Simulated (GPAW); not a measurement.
# CsLiCr2Te2S3 (R32) in GPAW: notebook

The runs below take CsLiCr2Te2S3 through electron localisation function, single point, with PBE.

All numbers are computed with GPAW 26.7.0; they aren't measurements. Logs are shortened: lines on timing, memory, paths and dates and some standing lists are left out, and cuts for length are marked. The log counts tension as positive stress, the text compression.

**1. The crystal as given**

The structure is trigonal, space group R32 (No. 155). Conventional cell: a = 6.639 Å, b = 6.639 Å, c = 20.639 Å, α = 90.00°, β = 90.00°, γ = 120.00°. Cs (site symmetry 32) has 6 Te at 3.84 Å and 6 S at 4.04 Å and 2 Cr at 4.16 Å as nearest neighbours. Li (site symmetry 32) is surrounded by 3 S at 2.41 Å. Around Cr (site symmetry 3) lie 3 S at 2.24 Å and 1 Te at 2.45 Å. Te (site symmetry 3) has 1 Cr at 2.45 Å as nearest neighbours. S (site symmetry 2) is surrounded by 2 Cr at 2.24 Å and 1 Li at 2.41 Å.

The cell was built by a generator and needn't be a form met in nature.

**2. Electron localisation function, PBE, collinear spin, ferromagnetic start**

The input, run.py:

```python
from ase import Atoms
from ase.dft.bandgap import bandgap
from ase.io import write
from ase.units import Bohr, GPa
from ase.parallel import parprint
from gpaw import GPAW, PW
from gpaw.elf import elf_from_dft_calculation

atoms = Atoms(['Cs', 'Li', 'Cr', 'Cr', 'Te', 'Te', 'S', 'S', 'S'],
              cell=[[3.3192902327, 1.9163931094, 6.87982],
                    [-3.3192902327, 1.9163931094, 6.87982],
                    [0.0, -3.8327862188, 6.87982]],
              scaled_positions=[[0.0, 0.0, 0.0],
                                [0.5, 0.5, 0.5],
                                [0.79848, 0.79848, 0.79848],
                                [0.20152, 0.20152, 0.20152],
                                [0.6799, 0.6799, 0.6799],
                                [0.3201, 0.3201, 0.3201],
                                [0.13626, 0.86374, 0.5],
                                [0.5, 0.13626, 0.86374],
                                [0.86374, 0.5, 0.13626]],
              pbc=True)
atoms.set_initial_magnetic_moments([0.0, 0.0, 3.0, 3.0, 0.0, 0.0, 0.0, 0.0, 0.0])

calc = GPAW(mode=PW(800),
            xc='PBE',
            kpts={'size': (5, 5, 5), 'gamma': True},
            occupations={'name': 'fermi-dirac', 'width': 0.05},
            nbands=49,
            convergence={'density': 1e-05, 'energy': 1e-05},
            maxiter=150,
            txt='gpaw.txt')
atoms.calc = calc
energy = atoms.get_potential_energy()
forces = atoms.get_forces()
stress = atoms.get_stress()
calc.write('gs.gpw')
write('result.traj', atoms)
parprint(f'Energy: {energy:.6f} eV')
parprint('Forces (eV/A):')
parprint(forces.round(4))
parprint('Stress (GPa):', (stress / GPa).round(3))
parprint('Moments:', calc.get_magnetic_moments().round(3))
parprint('Fermi level:', round(calc.get_fermi_level(), 4), 'eV')
parprint(f'Gap: {bandgap(calc)[0]:.4f} eV, direct: {bandgap(calc, direct=True)[0]:.4f} eV')

# fields on the real-space grid
write('density.cube', atoms, data=calc.get_pseudo_density() * Bohr**3)
write('potential.cube', atoms, data=calc.get_electrostatic_potential())
write('spin.cube', atoms, data=(calc.get_pseudo_density(spin=0) - calc.get_pseudo_density(spin=1)) * Bohr**3)
write('elf.cube', atoms, data=elf_from_dft_calculation(calc).data)
```

Potentials or basis: GPAW PAW data sets (gpaw-data 1.2.1), pw.

The run is started by

```sh
$ OMP_NUM_THREADS=1 mpirun -n 8 gpaw python run.py
```

gpaw.txt:

```text
__  _  _
 | _ |_)|_||  |
 |__||  | ||/\| - 26.7.0

Input parameters:
  mode=PW(ecut=800.0),
  convergence={'density': 1e-05, 'energy': 1e-05},
  kpts=MonkhorstPack(size=(5, 5, 5), gamma=True),
  maxiter=150,
  nbands=49,
  occupations=Occupations(name='fermi-dirac', width=0.05),
  xc=XC(name='PBE')

Diagonalizing LCAO Hamiltonian
Converting LCAO to pw mode

               Cr

               Te

                   S
        S      Li

                S

               Te

               Cr

               Cs

Atoms  # Å, Bohr magnetons
|   | symbol |         x |         y |         z |    initial magnetic moments |
|---|--------|-----------|-----------|-----------|-----------------------------|
| 0 |     Cs |  0.000000 |  0.000000 |  0.000000 | ( 0.0000,  0.0000,  0.0000) |
| 1 |     Li |  0.000000 |  0.000000 | 10.319730 | ( 0.0000,  0.0000,  0.0000) |
| 2 |     Cr | -0.000000 |  0.000000 | 16.480196 | ( 0.0000,  0.0000,  3.0000) |
| 3 |     Cr | -0.000000 | -0.000000 |  4.159264 | ( 0.0000,  0.0000,  3.0000) |
| 4 |     Te | -0.000000 | -0.000000 | 14.032769 | ( 0.0000,  0.0000,  0.0000) |
| 5 |     Te |  0.000000 | -0.000000 |  6.606691 | ( 0.0000,  0.0000,  0.0000) |
| 6 |      S | -2.414717 | -0.000000 | 10.319730 | ( 0.0000,  0.0000,  0.0000) |
| 7 |      S |  1.207359 | -2.091206 | 10.319730 | ( 0.0000,  0.0000,  0.0000) |
| 8 |      S |  1.207359 |  2.091206 | 10.319730 | ( 0.0000,  0.0000,  0.0000) |

Unit cell  # Å
| periodic |         x |         y |        z |  lengths |    angles |
|----------|-----------|-----------|----------|----------|-----------|
|      yes |  3.319290 |  1.916393 | 6.879820 | 7.875416 | 49.855481 |
|      yes | -3.319290 |  1.916393 | 6.879820 | 7.875416 | 49.855481 |
|      yes |  0.000000 | -3.832786 | 6.879820 | 7.875416 | 49.855481 |

Number of symmetries: 6
Symmetry operations  # r_c * U_cc + t_c -> r_c
|   | kind |            matrix            |
|---|------|------------------------------|
| 0 |  E   |  1, 0, 0,  0, 1, 0,  0, 0, 1 |
| 1 |  C3  |  0, 1, 0,  0, 0, 1,  1, 0, 0 |
| 2 |  C3  |  0, 0, 1,  1, 0, 0,  0, 1, 0 |
| 3 |  C2  |  0, 0,-1,  0,-1, 0, -1, 0, 0 |
| 4 |  C2  |  0,-1, 0, -1, 0, 0,  0, 0,-1 |
| 5 |  C2  | -1, 0, 0,  0, 0,-1,  0,-1, 0 |

BZ-sampling:
  Number of BZ points: 125
  Number of IBZ points: 19

  Monkhorst-Pack size: [5, 5, 5]
  Monkhorst-Pack shift: [0, 0, 0]

K-points  # in reciprocal-cell coordinates
|     |                                coordinates |     weight |
|-----|--------------------------------------------|------------|
|   0 | (  0.00000000,   0.00000000,   0.00000000) | 0.00800000 |
|   1 | (  0.20000000,   0.00000000,  -0.20000000) | 0.04800000 |
|   2 | (  0.20000000,   0.00000000,   0.00000000) | 0.04800000 |
|   3 | (  0.20000000,   0.20000000,  -0.20000000) | 0.04800000 |
|   4 | (  0.20000000,   0.20000000,   0.00000000) | 0.04800000 |
|   5 | (  0.20000000,   0.20000000,   0.20000000) | 0.01600000 |
|   6 | (  0.40000000,  -0.20000000,  -0.20000000) | 0.04800000 |
|   7 | (  0.40000000,   0.00000000,  -0.40000000) | 0.04800000 |
|   8 | (  0.40000000,   0.00000000,  -0.20000000) | 0.09600000 |
|   9 | (  0.40000000,   0.00000000,   0.00000000) | 0.04800000 |
| ... |                                            |            |
|  18 | (  0.40000000,   0.40000000,   0.40000000) | 0.01600000 |

Plane wave coefficients: 13568
Cutoff: 800.0 eV

Spin-components: 2 (collinear spins)
Bands:           49
Projectors:      45
Spin-degeneracy: 1
Datatype:        complex128

Parallelization:
  kpt:    8
  domain: 1
  band:   1

Density:
  Valence electrons: 52.0
  Components: 2
  Grid points: [54 54 54]
  Charge: 0.0  # |e|

Potential:
  Grid points: [54 54 54]

species:
  Cs:
    name:    Caesium
    Z:       55.0
    valence: 9
    core:    46
    charge:  0.0  # [|e|]
    compensation charges:
      type: gauss
      rc: 0.33  # [Å]
      lmax: 2
    cutoffs:
      filter: 2.06  # [Å]
      core: 2.51  # [Å]
    projectors
    | kind |    occ | energy [eV] | rcut [Å] |
    |------|--------|-------------|----------|
    |   5s |  2.000 |     -26.706 |    1.164 |
    |   6s |  1.000 |      -2.085 |    1.164 |
    |   5p |  6.000 |     -13.523 |    1.058 |
    |    p |        |      13.688 |    1.058 |
    |    d |        |       0.000 |    1.058 |

    Using partial waves for Cs as LCAO basis

  Li:
    name:    Lithium
    Z:       3.0
    valence: 1
    core:    2
    charge:  0.0  # [|e|]
    compensation charges:
      type: gauss
      rc: 0.33  # [Å]
      lmax: 2
    cutoffs:
      filter: 1.91  # [Å]
      core: 2.55  # [Å]
    projectors
    | kind |    occ | energy [eV] | rcut [Å] |
    |------|--------|-------------|----------|
    |   2s |  1.000 |      -2.874 |    1.058 |
    |   2p |  0.000 |      -1.090 |    1.058 |
    |    s |        |      24.337 |    1.058 |

    Using partial waves for Li as LCAO basis

  Cr:
    name:    Chromium
    Z:       24.0
    valence: 6
    core:    18
    charge:  0.0  # [|e|]
    compensation charges:
      type: gauss
      rc: 0.35  # [Å]
      lmax: 2
    cutoffs:
      filter: 2.14  # [Å]
      core: 3.04  # [Å]
    projectors
    | kind |    occ | energy [eV] | rcut [Å] |
    |------|--------|-------------|----------|
    |   4s |  1.000 |      -4.007 |    1.164 |
    |   4p |  0.000 |      -0.989 |    1.217 |
    |   3d |  5.000 |      -2.913 |    1.111 |
    |    s |        |      23.205 |    1.164 |
    |    p |        |      26.223 |    1.217 |
    |    d |        |      24.299 |    1.111 |

    Using partial waves for Cr as LCAO basis

  Te:
    name:    Tellurium
    Z:       52.0
    valence: 6
    core:    46
    charge:  0.0  # [|e|]
    compensation charges:
      type: gauss
      rc: 0.36  # [Å]
      lmax: 2
    cutoffs:
      filter: 2.09  # [Å]
      core: 3.17  # [Å]
    projectors
    | kind |    occ | energy [eV] | rcut [Å] |
    |------|--------|-------------|----------|
    |   5s |  2.000 |     -15.089 |    1.180 |
    |   5p |  4.000 |      -5.955 |    1.196 |
    |    s |        |      12.123 |    1.180 |
    |    p |        |      21.256 |    1.196 |
    |    d |        |       0.000 |    1.238 |

    Using partial waves for Te as LCAO basis

  S:
    name:    Sulfur
    Z:       16.0
    valence: 6
    core:    10
    charge:  0.0  # [|e|]
    compensation charges:
      type: gauss
      rc: 0.24  # [Å]
      lmax: 2
    cutoffs:
      filter: 1.77  # [Å]
      core: 1.66  # [Å]
    projectors
    | kind |    occ | energy [eV] | rcut [Å] |
    |------|--------|-------------|----------|
    |   3s |  2.000 |     -17.254 |    0.974 |
    |   3p |  4.000 |      -7.008 |    0.979 |
    |    s |        |       9.957 |    0.974 |
    |    p |        |      20.203 |    0.979 |
    |    d |        |       0.000 |    0.900 |

    Using partial waves for S as LCAO basis

Reference energy: -671321.845766  # eV

eigensolver:
  PPCG
  Converge bands: occupied
  niter=2

density mixing:
  MSR1-Mixer
  Pratt-step length: 0.05
  Maximum mixing coefficient: 0.75
  Old densities: 10
  SVD Regularization: 0.005
  Good broyden scale: 1.0
  Trust region scale: 1.0
  Backstep threshold: 4.0
  History deletion threshold: 6.0
  Fourier metric: weight=20.0, sigma=0.015

occupation numbers:
  Fermi-Dirac:
    width: 0.0500  # eV

poisson solver:
  ecut: 6400.0  # eV

xc functional:
  name: PBE with 2 nearest neighbor stencil

convergence criteria:
- Maximum integral of absolute [dens]ity change: 1e-05 electrons / valence electron
- Maximum [total energy] change in last 3 cyles: 1e-05 eV / valence electron
- Maximum integral of absolute [eigenst]ate change: 4e-08 eV^2 / valence electron
maximum number of iterations: 150

SCF iterations
|iter     | |      energy | eigst |  dens |  magmom |
|---------|-|-------------|-------|-------|---------|
|iter:   1| |  -48.627516 | +0.31 |       |  +5.9880|
|iter:   2| |  -45.829706 | -1.05 | -0.69 |  +5.9125|
|iter:   3| |  -45.651664 | -2.26 | -0.94 |  +5.7921|
|iter:   4| |  -45.456189 | -2.24 | -1.00 |  +5.3508|
|iter:   5| |  -45.463742 | -2.18 | -1.12 |  +4.7909|
|iter:   6| |  -45.530602 | -2.53 | -1.33 |  +4.3064|
|iter:   7| |  -45.546666 | -3.16 | -1.63 |  +4.1322|
|iter:   8| |  -45.556346 | -3.45 | -1.90 |  +3.9822|
|iter:   9| |  -45.557411 | -4.28 | -2.38 |  +3.9927|
|iter:  10| |  -45.557696 | -4.86 | -2.86 |  +3.9976|
|iter:  11| |  -45.557738c| -5.46 | -3.19 |  +4.0029|
|iter:  12| |  -45.557741c| -6.05 | -3.52 |  +4.0033|
|iter:  13| |  -45.557739c| -6.62 | -3.91 |  +4.0029|
|iter:  14| |  -45.557737c| -7.13 | -4.28 |  +4.0025|
|iter:  15| |  -45.557737c| -7.64c| -4.76 |  +4.0025|
|iter:  16| |  -45.557736c| -7.89c| -5.15c|  +4.0025|

Converged in 16 steps
Energy contributions relative to reference atoms: (reference = -671321.845766)

Energy contributions:
  Kinetic:          15.928286
  Coulomb:         -28.112344
  Zero:              0.970232
  External:          0.000000
  Xc:              -34.333758
  Entropy:          -0.020305
  Spinorbit:         0.000000
  ----------------------------
  Free energy:     -45.567889
  Extrapolated:    -45.557736

dipole moment: (-0.000000, -0.000000, -116.079925)  # |e|*Ang

Total magnetic moment: (0.000000, 0.000000, 4.002482)

Local magnetic moments
|        x |        y |         z |
|----------|----------|-----------|
| 0.000000 | 0.000000 | -0.005928 |  # Cs   0
| 0.000000 | 0.000000 |  0.005612 |  # Li   1
| 0.000000 | 0.000000 |  2.240442 |  # Cr   2
| 0.000000 | 0.000000 |  2.240442 |  # Cr   3
| 0.000000 | 0.000000 | -0.198007 |  # Te   4
| 0.000000 | 0.000000 | -0.198007 |  # Te   5
| 0.000000 | 0.000000 | -0.067492 |  # S    6
| 0.000000 | 0.000000 | -0.067492 |  # S    7
| 0.000000 | 0.000000 | -0.067492 |  # S    8

Fermi level: 3.626
Eigenvalues  # (at kpt = [0.000, 0.000, 0.000])
| band index |      eig [eV] | occ [0-1] |      eig [eV] | occ [0-1] |
|------------|---------------|-----------|---------------|-----------|
|          0 |       -17.527 |     1.000 |       -17.534 |     1.000 |
|        ... |               |           |               |           |
|         18 |         1.088 |     1.000 |         1.580 |     1.000 |
|         19 |         1.241 |     1.000 |         1.580 |     1.000 |
|         20 |         1.241 |     1.000 |         1.623 |     1.000 |
|         21 |         1.414 |     1.000 |         1.899 |     1.000 |
|         22 |         2.140 |     1.000 |         3.421 |     0.984 |
|         23 |         2.140 |     1.000 |         3.421 |     0.984 |
[... 8 lines left out ...]
|         32 |         5.414 |     0.000 |         6.646 |     0.000 |
|         33 |         5.414 |     0.000 |         6.646 |     0.000 |
|        ... |               |           |               |           |
|         48 |        12.243 |     0.000 |        11.861 |     0.000 |

No gap
No difference between direct/indirect transitions

Forces  # eV/Ang
|        x |        y |        z |
|----------|----------|----------|
|  0.00000 |  0.00000 |  0.00000 |  # Cs   0
|  0.00000 |  0.00000 | -0.00000 |  # Li   1
|  0.00000 |  0.00000 | -0.10540 |  # Cr   2
|  0.00000 |  0.00000 |  0.10540 |  # Cr   3
| -0.00000 | -0.00000 |  0.02240 |  # Te   4
|  0.00000 |  0.00000 | -0.02240 |  # Te   5
|  0.04926 |  0.00000 | -0.00000 |  # S    6
| -0.02463 |  0.04266 | -0.00000 |  # S    7
| -0.02463 | -0.04266 | -0.00000 |  # S    8

Stress tensor  # eV/Ang^3
|         x |         y |        z |
|-----------|-----------|----------|
| -0.002080 | -0.000000 | 0.000000 |
| -0.000000 | -0.002080 | 0.000000 |
|  0.000000 |  0.000000 | 0.000539 |

# Writing to gs.gpw (mode='')
```

It took 2 min on 8 MPI ranks of Intel Xeon Platinum 8488C (Sapphire Rapids), shared host; peak memory 0.67 GiB.

What came out:

| Quantity | Value |
| --- | --- |
| Free energy | -45.5679 eV |
| Pressure | 0.2 GPa |
| Largest force | 0.105 eV/Å |
| Band gap on the k mesh | none (metal or under the smearing width) |
| Net moment | 4.00 μB per cell |
| Site moments | Cs -0.01; Li +0.01; Cr +2.24; Te -0.20; S -0.07 μB |

Forces on the atoms (eV/Å):
```
Cs   0.000  0.000  0.000
Li   0.000  0.000  0.000
Cr   0.000  0.000 -0.105
Cr   0.000  0.000  0.105
Te   0.000  0.000  0.022
Te   0.000  0.000 -0.022
S    0.049  0.000  0.000
S   -0.025  0.043  0.000
S   -0.025 -0.043  0.000
```

Stress tensor (GPa, compression positive):
```
 0.33  0.00  0.00
 0.00  0.33  0.00
 0.00  0.00 -0.09
```

Caveat: only a ferromagnetic start was run, and an antiferromagnetic order may lie lower in energy. With open d or f shells a metallic result of PBE can be an artefact of self-interaction; +U or a hybrid may open a gap.

**3. Single point, PBE**

run.py, as its differences from that of step 2:

```diff
@@ -3,6 +3,5 @@
 from ase.io import write
-from ase.units import Bohr, GPa
+from ase.units import GPa
 from ase.parallel import parprint
 from gpaw import GPAW, PW
-from gpaw.elf import elf_from_dft_calculation
 
@@ -22,3 +21,2 @@
               pbc=True)
-atoms.set_initial_magnetic_moments([0.0, 0.0, 3.0, 3.0, 0.0, 0.0, 0.0, 0.0, 0.0])
 
@@ -26,3 +24,3 @@
             xc='PBE',
-            kpts={'size': (5, 5, 5), 'gamma': True},
+            kpts={'size': (4, 4, 4), 'gamma': True},
             occupations={'name': 'fermi-dirac', 'width': 0.05},
@@ -42,10 +40,3 @@
 parprint('Stress (GPa):', (stress / GPa).round(3))
-parprint('Moments:', calc.get_magnetic_moments().round(3))
 parprint('Fermi level:', round(calc.get_fermi_level(), 4), 'eV')
 parprint(f'Gap: {bandgap(calc)[0]:.4f} eV, direct: {bandgap(calc, direct=True)[0]:.4f} eV')
-
-# fields on the real-space grid
-write('density.cube', atoms, data=calc.get_pseudo_density() * Bohr**3)
-write('potential.cube', atoms, data=calc.get_electrostatic_potential())
-write('spin.cube', atoms, data=(calc.get_pseudo_density(spin=0) - calc.get_pseudo_density(spin=1)) * Bohr**3)
-write('elf.cube', atoms, data=elf_from_dft_calculation(calc).data)
```

Potentials or basis: GPAW PAW data sets (gpaw-data 1.2.1), pw.

The run is started by

```sh
$ OMP_NUM_THREADS=1 mpirun -n 8 gpaw python run.py
```

Run time: 38 s. Hardware: 8 MPI ranks of Intel Xeon 6975P-C (Granite Rapids), shared host; peak memory 0.51 GiB.

It converged, with:

```
Free energy            : -44.6344 eV
Pressure               : -2.0 GPa
Largest force          : 0.622 eV/Å
Band gap on the k mesh : none (metal or under the smearing width)
```

Forces in eV/Å, atoms in the order of the input:
```
Cs   0.000  0.000  0.000
Li   0.000  0.000  0.000
Cr   0.000  0.000  0.390
Cr   0.000  0.000 -0.390
Te   0.000  0.000  0.236
Te   0.000  0.000 -0.236
S   -0.622  0.000  0.000
S    0.311 -0.539  0.000
S    0.311  0.539  0.000
```

Stress tensor (GPa, compression positive):
```
-2.19  0.00  0.00
 0.00 -2.19  0.00
 0.00  0.00 -1.54
```

Levels at points of the mesh, in eV from the Fermi level:
```tsv
k point	band 22	band 23	band 24	band 25	band 26	band 27	band 28	band 29	band 30	band 31
(0.00, 0.00, 0.00)	-2.05	-0.67	-0.67	-0.09	-0.09	0.12	0.12	0.40	0.74	0.74
(0.50, 0.00, 0.00)	-1.63	-1.28	-1.09	-0.30	0.07	0.26	0.45	0.86	1.00	1.15
(0.50, 0.50, 0.00)	-1.81	-0.91	-0.52	-0.23	-0.12	-0.01	0.53	0.64	0.79	0.93
(0.50, 0.50, 0.50)	-1.82	-1.14	-1.14	-0.39	-0.39	0.06	0.31	0.31	1.08	1.08
```

Caveat: the run has no spin polarisation. With open d or f shells a metallic result of PBE can be an artefact of self-interaction; +U or a hybrid may open a gap.

**4. The reference run**

An earlier run on the cell as given: functional PBE; potentials or basis GPAW PAW data sets (gpaw-data 1.2.1); cutoff 800 eV; basis pw; k mesh 5 × 5 × 5; occupations fermi-dirac, width 0.05 eV; collinear spin, ferromagnetic start; starting moments [0.0, 0.0, 3.0, 3.0, 0.0, 0.0, 0.0, 0.0, 0.0] μB.

* Pressure: 0.2 GPa
* Largest force: 0.105 eV/Å
* Band gap on the k mesh: none (metal or under the smearing width)
* Net moment: 4.00 μB per cell
* Site moments: Cs -0.01; Li +0.01; Cr +2.24; Te -0.20; S -0.07 μB

**5. The runs side by side**

| task | spin | k mesh | gap on the mesh (eV) | pressure (GPa) | moment (μB) | largest force (eV/Å) |
| --- | --- | --- | --- | --- | --- | --- |
| electron localisation function | collinear, ferromagnetic start | 5 × 5 × 5 | none | 0.2 | 4.00 | 0.11 |
| single point | off | 4 × 4 × 4 | none | -2.0 | - | 0.62 |
| single point | collinear, ferromagnetic start | 5 × 5 × 5 | none | 0.2 | 4.00 | 0.11 |

Alike in all rows: level PBE; potentials or basis GPAW PAW data sets (gpaw-data 1.2.1), pw; cell as given; cutoff (eV) 800; smearing fermi-dirac 0.05 eV.

Every run on the cell as given and a fine mesh finds a metal.

Total energies depend on the potentials used, so only differences within one code and one set of settings carry meaning.
